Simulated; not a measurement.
# CdAu: a trial structure relaxed, part 3 of 4

Aim: relax CdAu from this start, FeSi (B20) type (P2_13, No. 198), and see where it ends.

DFT PBE, scalar-relativistic, plane waves, PAW.

## Step 4: Relaxing cell and atoms

The input, input.yaml:

```yaml
crystal:
  lattice:
    - [5.4174625203, 0.0, 0.0]
    - [0.0, 5.4174625203, 0.0]
    - [0.0, 0.0, 5.4174625203]
  atoms:
    - { symbol: Cd, position: [0.1535022529, 0.1535022529, 0.1535022529] }
    - { symbol: Cd, position: [0.3464977471, 0.8464977471, 0.6535022529] }
    - { symbol: Cd, position: [0.6535022529, 0.3464977471, 0.8464977471] }
    - { symbol: Cd, position: [0.8464977471, 0.6535022529, 0.3464977471] }
    - { symbol: Au, position: [0.8466571741, 0.8466571741, 0.8466571741] }
    - { symbol: Au, position: [0.6533428259, 0.1533428259, 0.3466571741] }
    - { symbol: Au, position: [0.3466571741, 0.6533428259, 0.1533428259] }
    - { symbol: Au, position: [0.1533428259, 0.3466571741, 0.6533428259] }
basis:
  ecutwfc: 420
kpoints:
  mp_grid: { grid: [8, 8, 8] }
hamiltonian:
  xc: pbe
scf:
  occupations: { method: gaussian, width: 0.1 }
output:
  forces: true
  stress: true
  eigenvalues: true
  write_density: true
  write_potential: true
  elf: true
  volumetric_format: npy
relax:
  adjacent_minimum: "off"
  f_tol: 0.01
  max_steps: 80
  cell: { stress_tol: 0.05 }
```

Started as:

```bash
$ dft run input.yaml --threads 1 --pin off --max-ram 2560MiB --backend cpu --events-out ev --progress --plain --runs-dir out
```

Output:

```text
Warning: RAYON_NUM_THREADS=1 ignored (pool sized by the plan → 1); use --threads N
Engine: dft, aarch64-unknown-linux-gnu
Pseudopotentials: kind: paw
Pseudopotential: Cd, paw, valence charge 20, recommended cutoff 420 eV (normal), Cd.paw
Pseudopotential: Au, paw, valence charge 19, recommended cutoff 420 eV (normal), Au.paw
Functional definition: PBE
  parameter kappa = 0.804
  parameter beta = 0.06672455060314922
  exchange = pbe_x(kappa = kappa, mu = beta*pi^2/3)
  correlation = pbe_c(beta = beta)
Crystal: 8 atoms, lattice volume = 158.997 Å³
Basis set: ecut = 420 eV, 3071 PW (Γ), exchange–correlation on 80×80×80 points (8 copies of the dense FFT grid, shifted against one another)
Bands: 94, of which v1, the nominal top of the filled ones, is band 78 counted from 1 (77 counted from 0)
Symmetry: 12 space group operations
Space group: P213 (ITA 198), of the structure as read, at distance tolerance 5.4e-5 Å
k-points: 45 of 512 (time reversal used)
Non-local potential: Cd, projectors of the file, l = 0: 3, l = 1: 2, l = 2: 2, l = 3: 1
Non-local potential: Au, projectors of the file, l = 0: 3, l = 1: 2, l = 2: 2, l = 3: 1
PAW form: soft (Blöchl's): semilocal exchange-correlation on the pseudo side does not see the compensation charge
PAW one-centre angular grid: Cd, 590 points (default); XC on 64 Gauss nodes
PAW one-centre angular grid: Au, 590 points (default); XC on 64 Gauss nodes
Initial density: superposition of atomic densities (neutral atoms: chi_scale 0, normalization atom), corrected by the library's trained network
Initial wavefunctions: pseudopotential atomic-orbital guess
Functional: x = pbe(κ = 0.804, μ = 0.2195149727645171), c = pbe(β = 0.06672455060314922)
SCF iter   1: F=—  HF=-85616.371774 eV  |F-HF|=—  |Δ(HF+E_count)|=         —  Δρ=2.20e-3  dr2=5.40e-3  ethr=1.77e-3  ⟨swp⟩=5.3  Hψ=13541  notcnv=0  defer=182
preconditioner: auto → Kerker (q_TF=auto, 2.720 Å⁻¹)  [metal: Δε(μ)=0.088 eV  Ē_g=11.625 eV  σ=0.100 eV  W_gap=0.44  n_scr=56 (ndim 8)  ℏωp=28.2 eV  f_vac=0.000  D(μ)=1.66/eV (n_scr^D=6)]
SCF iter   2: F=—  HF=-85616.375483 eV  |F-HF|=—  |Δ(HF+E_count)|=   3.71e-3  Δρ=1.23e-3  dr2=1.42e-3  ethr=3.46e-6  ⟨swp⟩=2.3  Hψ=6891  notcnv=0  defer=202
SCF iter   3: F=—  HF=-85616.375749 eV  |F-HF|=—  |Δ(HF+E_count)|=   2.66e-4  Δρ=3.07e-4  dr2=1.09e-4  ethr=9.11e-7  ⟨swp⟩=2.0  Hψ=4987  notcnv=0  defer=202
SCF iter   4: F=—  HF=-85616.375777 eV  |F-HF|=—  |Δ(HF+E_count)|=   2.78e-5  Δρ=5.63e-5  dr2=5.38e-6  ethr=6.96e-8  ⟨swp⟩=2.0  Hψ=5045  notcnv=0  defer=202
SCF iter   5: F=—  HF=-85616.375800 eV  |F-HF|=—  |Δ(HF+E_count)|=   2.39e-5  Δρ=2.57e-5  dr2=6.41e-7  ethr=3.45e-9  ⟨swp⟩=2.0  Hψ=5909  notcnv=0  defer=202
SCF iter   6: F=-85616.375800 eV  HF=-85616.375800 eV  |F-HF|=1.17e-8  |Δ(HF+E_count)|=   9.72e-8  Δρ=6.30e-6  dr2=5.04e-8  ethr=6.41e-11  ⟨swp⟩=13.3  Hψ=29754  notcnv=0
SCF 1 converged in 6 iterations: F = -85616.375800 eV  dr2 = 5.04e-8
relax step   1: F+E_penalty+E_count = -85616.37580029 eV  Δ(F+E_penalty+E_count) = +0.000e0 eV  max|allowed force component| = 2.110e-2 eV/Å  Δτ_max = 0.0000 Å  P = +0.124 GPa  Ω = 158.997 Å³  (6 SCF iters, dr2 threshold 1.00e-7 eV, accepted)
Crystal: 8 atoms, lattice volume = 159.510 Å³
Basis set: ecut = 420 eV, 3119 PW (Γ), exchange–correlation on 80×80×80 points (8 copies of the dense FFT grid, shifted against one another)
Initial density: handed on by an earlier stage of this run
Initial wavefunctions: those handed on with the density
iter 1 solved again at ethr=9.14e-7 eV; its pass at ethr=3.10e-3 eV (dr2=1.43e-3 eV) is discarded
SCF iter   1: F=—  HF=-85616.376621 eV  |F-HF|=—  |Δ(HF+E_count)|=         —  Δρ=1.05e-3  dr2=1.62e-3  ethr=9.14e-7  ⟨swp⟩=2.0  Hψ=15524  notcnv=0
preconditioner: auto → Kerker (q_TF=auto, 2.718 Å⁻¹)  [metal: Δε(μ)=0.088 eV  Ē_g=11.595 eV  σ=0.100 eV  W_gap=0.44  n_scr=56 (ndim 8)  ℏωp=28.2 eV  f_vac=0.000  D(μ)=1.67/eV (n_scr^D=6)]
SCF iter   2: F=—  HF=-85616.376181 eV  |F-HF|=—  |Δ(HF+E_count)|=   4.40e-4  Δρ=5.25e-4  dr2=4.19e-4  ethr=9.14e-7  ⟨swp⟩=2.0  Hψ=4978  notcnv=0
SCF iter   3: F=—  HF=-85616.376053 eV  |F-HF|=—  |Δ(HF+E_count)|=   1.28e-4  Δρ=9.45e-5  dr2=1.36e-5  ethr=2.69e-7  ⟨swp⟩=2.0  Hψ=6242  notcnv=0
SCF iter   4: F=—  HF=-85616.376086 eV  |F-HF|=—  |Δ(HF+E_count)|=   3.26e-5  Δρ=3.13e-5  dr2=2.22e-6  ethr=8.75e-9  ⟨swp⟩=2.5  Hψ=6502  notcnv=0
SCF iter   5: F=—  HF=-85616.376085 eV  |F-HF|=—  |Δ(HF+E_count)|=   6.59e-7  Δρ=1.23e-5  dr2=4.39e-7  ethr=1.42e-9  ⟨swp⟩=2.7  Hψ=7674  notcnv=0
SCF iter   6: F=-85616.376085 eV  HF=-85616.376085 eV  |F-HF|=1.44e-8  |Δ(HF+E_count)|=   9.82e-8  Δρ=4.59e-6  dr2=3.35e-8  ethr=2.45e-11  ⟨swp⟩=6.1  Hψ=25368  notcnv=0
SCF 2 converged in 6 iterations: F = -85616.376085 eV  dr2 = 3.35e-8
relax step   2: F+E_penalty+E_count = -85616.37608494 eV  Δ(F+E_penalty+E_count) = -2.847e-4 eV  max|allowed force component| = 6.377e-3 eV/Å  Δτ_max = 0.0103 Å  P = -0.154 GPa  Ω = 159.510 Å³  energy of the carried Pulay correction = -2.048e-4 eV  (6 SCF iters, dr2 threshold 3.83e-8 eV, accepted)
Crystal: 8 atoms, lattice volume = 159.203 Å³
iter 1 solved again at ethr=1.19e-7 eV; its pass at ethr=3.10e-3 eV (dr2=1.86e-4 eV) is discarded
SCF iter   1: F=—  HF=-85616.376435 eV  |F-HF|=—  |Δ(HF+E_count)|=         —  Δρ=3.13e-4  dr2=2.23e-4  ethr=1.19e-7  ⟨swp⟩=2.4  Hψ=15994  notcnv=0
preconditioner: auto → Kerker (q_TF=auto, 2.719 Å⁻¹)  [metal: Δε(μ)=0.090 eV  Ē_g=11.607 eV  σ=0.100 eV  W_gap=0.45  n_scr=56 (ndim 8)  ℏωp=28.2 eV  f_vac=0.000  D(μ)=1.65/eV (n_scr^D=6)]
SCF iter   2: F=—  HF=-85616.376406 eV  |F-HF|=—  |Δ(HF+E_count)|=   2.86e-5  Δρ=1.48e-4  dr2=4.94e-5  ethr=1.19e-7  ⟨swp⟩=2.2  Hψ=6335  notcnv=0
SCF iter   3: F=—  HF=-85616.376402 eV  |F-HF|=—  |Δ(HF+E_count)|=   3.98e-6  Δρ=4.05e-5  dr2=3.87e-6  ethr=3.17e-8  ⟨swp⟩=2.0  Hψ=6230  notcnv=0
SCF iter   4: F=—  HF=-85616.376401 eV  |F-HF|=—  |Δ(HF+E_count)|=   8.01e-7  Δρ=1.24e-5  dr2=3.26e-7  ethr=2.48e-9  ⟨swp⟩=2.3  Hψ=6324  notcnv=0
SCF iter   5: F=-85616.376401 eV  HF=-85616.376401 eV  |F-HF|=2.56e-8  |Δ(HF+E_count)|=   9.77e-8  Δρ=4.26e-6  dr2=4.61e-8  ethr=3.82e-11  ⟨swp⟩=7.6  Hψ=22473  notcnv=0
SCF 3 converged in 5 iterations: F = -85616.376401 eV  dr2 = 4.61e-8
relax step   3: F+E_penalty+E_count = -85616.37640134 eV  Δ(F+E_penalty+E_count) = -3.164e-4 eV  max|allowed force component| = 6.966e-4 eV/Å  Δτ_max = 0.0022 Å  P = +0.010 GPa  Ω = 159.203 Å³  energy of the carried Pulay correction = -8.231e-5 eV  (5 SCF iters, dr2 threshold 5.97e-8 eV, accepted)
Initial wavefunctions: pseudopotential atomic-orbital guess (no wavefunctions were taken with the density)
iter 1 solved again at ethr=9.72e-9 eV; its pass at ethr=3.10e-3 eV (dr2=1.52e-5 eV) is discarded
SCF iter   1: F=—  HF=-85616.376421 eV  |F-HF|=—  |Δ(HF+E_count)|=         —  Δρ=8.61e-5  dr2=2.91e-7  ethr=9.72e-9  ⟨swp⟩=3.9  Hψ=24866  notcnv=0
SCF iter   2: F=—  HF=-85616.376505 eV  |F-HF|=—  |Δ(HF+E_count)|=   8.40e-5  Δρ=4.38e-5  dr2=8.75e-8  ethr=1.86e-10  ⟨swp⟩=1.8  Hψ=4525  notcnv=0
SCF iter   3: F=—  HF=-85616.376521 eV  |F-HF|=—  |Δ(HF+E_count)|=   1.57e-5  Δρ=1.23e-6  dr2=4.18e-9  ethr=5.61e-11  ⟨swp⟩=1.0  Hψ=4230  notcnv=0
SCF iter   4: F=—  HF=-85616.376521 eV  |F-HF|=—  |Δ(HF+E_count)|=   1.78e-9  Δρ=3.42e-7  dr2=1.96e-10  ethr=2.68e-12  ⟨swp⟩=2.0  Hψ=5431  notcnv=0
SCF iter   5: F=-85616.376521 eV  HF=-85616.376521 eV  |F-HF|=5.82e-11  |Δ(HF+E_count)|=  2.91e-11  Δρ=9.96e-8  dr2=1.22e-11  ethr=1.00e-12  ⟨swp⟩=6.8  Hψ=18830  notcnv=0
SCF 4 converged in 5 iterations: F = -85616.376521 eV  dr2 = 1.22e-11
relax step   4: F+E_penalty+E_count = -85616.37652090 eV  Δ(F+E_penalty+E_count) = -1.196e-4 eV  max|allowed force component| = 6.756e-4 eV/Å  Δτ_max = 0.0000 Å  P = +0.010 GPa  Ω = 159.203 Å³  stress off target by 1.00e-2 GPa  SCF on the basis re-selected at this cell (its energy is not comparable with the rows above)  (5 SCF iters)
basis re-selected at this cell: Δ(F+E_penalty+E_count) = -1.196e-4 eV, ΔP = -0.000 GPa vs the last step (what re-selecting the basis moved, of the pressure what is left beyond the Pulay correction that the steps carried, after the strain that the cell walked since its last selection, with what the two solves' SCF thresholds leave and, on support functions, any second-order correction that the steps lacked; it is no measure of the basis error at this ecutwfc). This SCF's stress stands 1.00e-2 GPa from its target on what of the cell is left free (relax.cell.stress_tol is 5.00e-2 GPa) and its largest allowed force component is 6.76e-4 eV/Å (relax.f_tol is 1.00e-2 eV/Å): within both
SCF converged after 5 iterations
Free energy (F): -85616.376521 eV
Harris-Foulkes:  -85616.376521 eV  (|F-HF|=5.82e-11)
Internal energy: -85616.368253 eV  (E = F + TS)
E sigma→0 (E₀):  -85616.372387 eV
Entropy (-TS):   -0.008268 eV (-1.034 meV/atom)
Fermi energy:    16.517970 eV
--- Per-component energies (eV) ---
  E_band       = -2548.844800
  E_kinetic    = 4436.757387
  E_local      = -19064.514512  (includes V_loc(G=0)·N_el)
  E_nonlocal   = 424.451346
  E_hartree    = 8622.855351
  E_xc         = -1620.309469
  E_vxc        = -1989.196280  (∫ρ·V_xc dr)
  E_paw        = -55156.174255  (= ΣΔE_a)
  E_vpaw       = -3602.058841  (= ΣTr[D̂ρ^β])
  E_aug_tail   = 0.005691  (compensation charges beyond the density's cutoff)
  E_ewald      = -23259.439793
  E_smearing   = -0.008268  (= −TS)
  E_closure    = 0.000000  (closes the sum)
  Σ components = -85616.376521   (vs F -85616.376521, Δ=0.00e0)
--- Forces (eV/Å), atoms counted from 1 ---
  atom   1  Cd    -0.00067565    -0.00067565    -0.00067565
  atom   2  Cd     0.00067565     0.00067565    -0.00067565
  atom   3  Cd    -0.00067565     0.00067565     0.00067565
  atom   4  Cd     0.00067565    -0.00067565     0.00067565
  atom   5  Au     0.00021983     0.00021983     0.00021983
  atom   6  Au    -0.00021983    -0.00021983     0.00021983
  atom   7  Au     0.00021983    -0.00021983    -0.00021983
  atom   8  Au    -0.00021983     0.00021983    -0.00021983
  max |Σ_I F_I| component: 3.57e-17 eV/Å
--- Stress (GPa, compression-positive) ---
        0.010026       0.000000       0.000000
        0.000000       0.010026       0.000000
        0.000000       0.000000       0.010026
  P = ⅓ Tr σ = 0.0100 GPa (0.100 kbar)
--- Band table (eV; the first three rows and the last of 45) ---
  k-point 0: bands = ["-89.0840", "-89.0833", "-89.0833", "-89.0833", "-86.1560", "-86.1554", "-86.1554", "-86.1554", "-47.2191", "-47.2191", "-47.2191", "-47.2153", "-47.2153", "-47.2145", "-47.2145", "-47.2145", "-47.2084", "-47.2084", "-47.2084", "-47.2054", "-40.5627", "-40.5627", "-40.5627", "-40.5539", "-40.5114", "-40.5114", "-40.5114", "-40.5025", "-40.5025", "-40.4986", "-40.4986", "-40.4986", "7.4765", "7.4765", "7.4765", "7.4858", "7.5681", "7.5681", "7.5681", "7.7179", "7.7179", "7.7179", "7.8177", "7.8436", "7.8436", "7.9250", "7.9250", "7.9250", "8.0729", "8.0729", "8.0729", "8.1341", "8.1341", "10.9352", "10.9352", "10.9352", "11.7156", "11.7156", "11.7156", "11.8505", "12.0179", "12.0179", "12.0179", "12.2751", "12.2751", "12.3823", "12.3823", "12.3823", "12.8606", "12.8606", "12.8606", "13.1517", "13.1517", "14.7137", "14.7137", "14.7137", "15.6828", "15.6828", "15.6828", "20.2966", "20.2966", "20.2966", "20.7302", "20.7302", "20.7302", "20.7791", "20.7791", "20.8280", "21.7393", "21.7393", "21.7393", "25.8041", "26.2975", "26.2975"]
  k-point 1: bands = ["-89.0839", "-89.0834", "-89.0833", "-89.0833", "-86.1560", "-86.1555", "-86.1554", "-86.1554", "-47.2197", "-47.2193", "-47.2184", "-47.2153", "-47.2151", "-47.2149", "-47.2146", "-47.2142", "-47.2086", "-47.2084", "-47.2082", "-47.2055", "-40.5635", "-40.5628", "-40.5616", "-40.5541", "-40.5129", "-40.5117", "-40.5095", "-40.5024", "-40.5021", "-40.4991", "-40.4989", "-40.4983", "7.4494", "7.4730", "7.4763", "7.5404", "7.5543", "7.5854", "7.6000", "7.7078", "7.7300", "7.7574", "7.8084", "7.8233", "7.8506", "7.8998", "7.9244", "7.9349", "8.0288", "8.0739", "8.1195", "8.1242", "8.1405", "10.8077", "10.9363", "11.0337", "11.7009", "11.7216", "11.7674", "11.8425", "11.8789", "12.1177", "12.1616", "12.1671", "12.2307", "12.2517", "12.4073", "12.4990", "12.8068", "12.8698", "12.9498", "13.1291", "13.1631", "13.8724", "14.7715", "15.0896", "15.4436", "15.6902", "16.8296", "19.0983", "19.4006", "19.8019", "19.8714", "20.4879", "20.7290", "20.8858", "21.7393", "22.0563", "22.1607", "22.3574", "22.7344", "24.9696", "25.6102", "25.7422"]
  k-point 2: bands = ["-89.0839", "-89.0835", "-89.0833", "-89.0832", "-86.1559", "-86.1556", "-86.1554", "-86.1554", "-47.2201", "-47.2196", "-47.2175", "-47.2155", "-47.2152", "-47.2148", "-47.2147", "-47.2139", "-47.2086", "-47.2085", "-47.2078", "-47.2058", "-40.5639", "-40.5631", "-40.5603", "-40.5549", "-40.5139", "-40.5126", "-40.5075", "-40.5021", "-40.5013", "-40.4999", "-40.4996", "-40.4984", "7.4096", "7.4596", "7.4683", "7.5477", "7.5730", "7.6276", "7.6736", "7.6909", "7.7610", "7.7740", "7.8133", "7.8193", "7.8737", "7.9010", "7.9302", "7.9637", "8.0019", "8.0836", "8.1119", "8.1603", "8.1670", "10.4824", "10.9492", "11.1392", "11.6072", "11.7117", "11.8370", "11.8549", "11.9815", "12.0152", "12.0209", "12.1747", "12.2019", "12.3186", "12.4643", "12.6122", "12.7060", "12.9433", "13.0393", "13.0704", "13.1433", "13.3253", "14.9590", "15.2239", "15.6290", "15.7070", "17.9406", "18.3664", "18.4438", "18.7783", "18.9248", "20.6747", "20.9624", "21.1299", "21.7800", "22.9411", "23.2452", "23.5741", "23.8647", "24.6532", "24.9239", "25.2071"]
  k-point 44: bands = ["-89.0835", "-89.0835", "-89.0835", "-89.0835", "-86.1556", "-86.1556", "-86.1556", "-86.1556", "-47.2190", "-47.2190", "-47.2190", "-47.2190", "-47.2135", "-47.2135", "-47.2135", "-47.2135", "-47.2078", "-47.2078", "-47.2078", "-47.2078", "-40.5608", "-40.5608", "-40.5608", "-40.5608", "-40.5103", "-40.5103", "-40.5103", "-40.5103", "-40.4985", "-40.4985", "-40.4985", "-40.4985", "7.5306", "7.5306", "7.5306", "7.5306", "7.6160", "7.6160", "7.6160", "7.6160", "7.6737", "7.6737", "7.6737", "7.6737", "7.9996", "7.9996", "7.9996", "7.9996", "8.0025", "8.0025", "8.0025", "8.0025", "10.8315", "10.8315", "10.8315", "10.8315", "11.7700", "11.7700", "11.7700", "11.7700", "12.0757", "12.0757", "12.0757", "12.0757", "12.3783", "12.3783", "12.3783", "12.3783", "12.9598", "12.9598", "12.9598", "12.9598", "13.4518", "13.4518", "13.4518", "13.4518", "14.3737", "14.3737", "14.3737", "14.3737", "23.5506", "23.5506", "23.5506", "23.5506", "24.0776", "24.0776", "24.0776", "24.0776", "24.3411", "24.3411", "24.3411", "24.3411", "25.0800", "25.0800"]
--- Relaxed structure (3 steps of the walk, 3 accepted, 1 SCFs on fresh bases) ---
  F+E_penalty+E_count = -85616.37652090 eV   max|allowed force component| = 6.756e-4 eV/Å   (the final SCF, on the basis selected at the relaxed cell)
  cell:  # Å, volume = 159.2027 Å³
    - [5.41980227018497, -4.365441207277734e-33, -4.108650548026103e-33]
    - [-4.365441207277734e-33, 5.41980227018497, -2.5679065925163143e-34]
    - [-5.1358131850326285e-33, -2.5679065925163143e-34, 5.41980227018497]
  atoms:
    - { symbol: Cd, position: [0.15436531935490866, 0.15436531935490866, 0.15436531935490866] }
    - { symbol: Cd, position: [0.3456346806450913, 0.8456346806450912, 0.6543653193549085] }
    - { symbol: Cd, position: [0.6543653193549085, 0.3456346806450913, 0.8456346806450912] }
    - { symbol: Cd, position: [0.8456346806450912, 0.6543653193549085, 0.3456346806450913] }
    - { symbol: Au, position: [0.8467938188877314, 0.8467938188877314, 0.8467938188877314] }
    - { symbol: Au, position: [0.6532061811122685, 0.1532061811122685, 0.3467938188877315] }
    - { symbol: Au, position: [0.3467938188877315, 0.6532061811122685, 0.1532061811122685] }
    - { symbol: Au, position: [0.1532061811122685, 0.3467938188877315, 0.6532061811122685] }
```

Wall time 4.7 min (1 thread of Arm Neoverse V2, shared host); peak memory 0.72 GiB.

Relaxation path:

| step | E - E(step 1) (eV/cell) | largest force component (eV/Å) | pressure (GPa) | volume (Å³) |
| --- | --- | --- | --- | --- |
| 1 | 0.0000 | 0.0211 | 0.12 | 159.00 |
| 2 | -0.0003 | 0.0064 | -0.15 | 159.51 |
| 3 | -0.0006 | 0.0007 | 0.01 | 159.20 |
| 4 | -0.0007 | 0.0007 | 0.01 | 159.20 |

Step 1 is the start. Step 4 repeats the geometry before it on a plane-wave basis chosen anew for that cell, so its energy need not be comparable with the rows above.

|  | before | after | change |
| --- | --- | --- | --- |
| a (Å) | 5.417 | 5.420 | 0.0 % |
| b (Å) | 5.417 | 5.420 | 0.0 % |
| c (Å) | 5.417 | 5.420 | 0.0 % |
| volume (Å³/atom) | 19.87 | 19.90 | +0.1 % |
| shortest distance (Å) | 2.879 | 2.887 | +0.3 % |
| space group (0.01 Å) | P2_13 | P2_13 | same |

The run keeps the 12 symmetry operations of the start, so it could not have lowered the symmetry.

Density in a lattice plane of the grid's cell (edges 5.42 and 5.42 Å, at 0.153 of the third edge), which holds Cd and Au.

Values in e/Å³, 12 rows by 12 columns:
```
 0.15  0.20  0.23  0.17  0.11  0.09  0.13  0.28  0.38  0.27  0.17  0.13
 0.15  0.19  0.21  0.17  0.12  0.11  0.16  0.36  0.52  0.33  0.19  0.14
 0.19  0.33  0.42  0.30  0.18  0.12  0.14  0.24  0.30  0.23  0.16  0.14
 0.22  0.50  0.69  0.44  0.22  0.14  0.13  0.16  0.18  0.15  0.12  0.12
 0.19  0.40  0.53  0.36  0.20  0.14  0.17  0.26  0.30  0.21  0.13  0.11
 0.13  0.20  0.25  0.20  0.15  0.17  0.39  1.22  1.87  0.82  0.26  0.12
 0.13  0.16  0.19  0.16  0.14  0.25  1.20  6.50  9.30  4.56  0.67  0.17
 0.21  0.50  0.73  0.39  0.20  0.31  1.87  9.29 13.48  6.56  0.96  0.23
 0.62  4.46  7.87  2.69  0.41  0.27  0.86  4.56  6.56  3.10  0.55  0.25
 1.37 13.13 23.12  7.87  0.73  0.20  0.29  0.69  0.95  0.53  0.24  0.24
 0.87  7.44 13.13  4.46  0.50  0.14  0.13  0.19  0.22  0.18  0.14  0.18
 0.27  0.87  1.36  0.61  0.18  0.09  0.10  0.15  0.19  0.16  0.13  0.14
```
Columns run along the first of these edges and rows up along the second, over one cell in 12 and 12 even steps from the bottom left corner. Atoms in the plane (fractional): Cd at (0.15, 0.15), Au at (0.65, 0.35).

ELF in the same plane.

Ten even steps from ' ' (0.13) to '@' (0.88):
```
                                                
                                                
  ................            ..                
  ..................                            
  ......::::........                            
......::::::::........                          
....::::::::::........                          
....::::::::::......    ..............          
  ....::::::......    ......::::::::....        
  ..............      ....::--====----::..      
      ........      ....::==++++++++==--::..    
                  ....::--++****##**++==::....  
                  ....::==++**##%%##++==--::..  
  ..::----::..      ..::--++**####**++==--::..  
..--==++++==--::    ..::--==++++++++==--::..    
::==**%%%%##++--..    ..::----======--::....    
::==##@@@@%%++--..    ....::::::::::::......    
::==**##%%**==--..      ..................      
..::==++++==--::                      ..        
    ..::::::..                                  
```
Columns run along the first of these edges and rows up along the second, over one cell in 24 and 20 even steps from the bottom left corner. Atoms in the plane (fractional): Cd at (0.15, 0.15), Au at (0.65, 0.35).

Both are smooth fields of the valence electrons: close to the nuclei they are not physical.

(Part 3 of 4 ends here.)
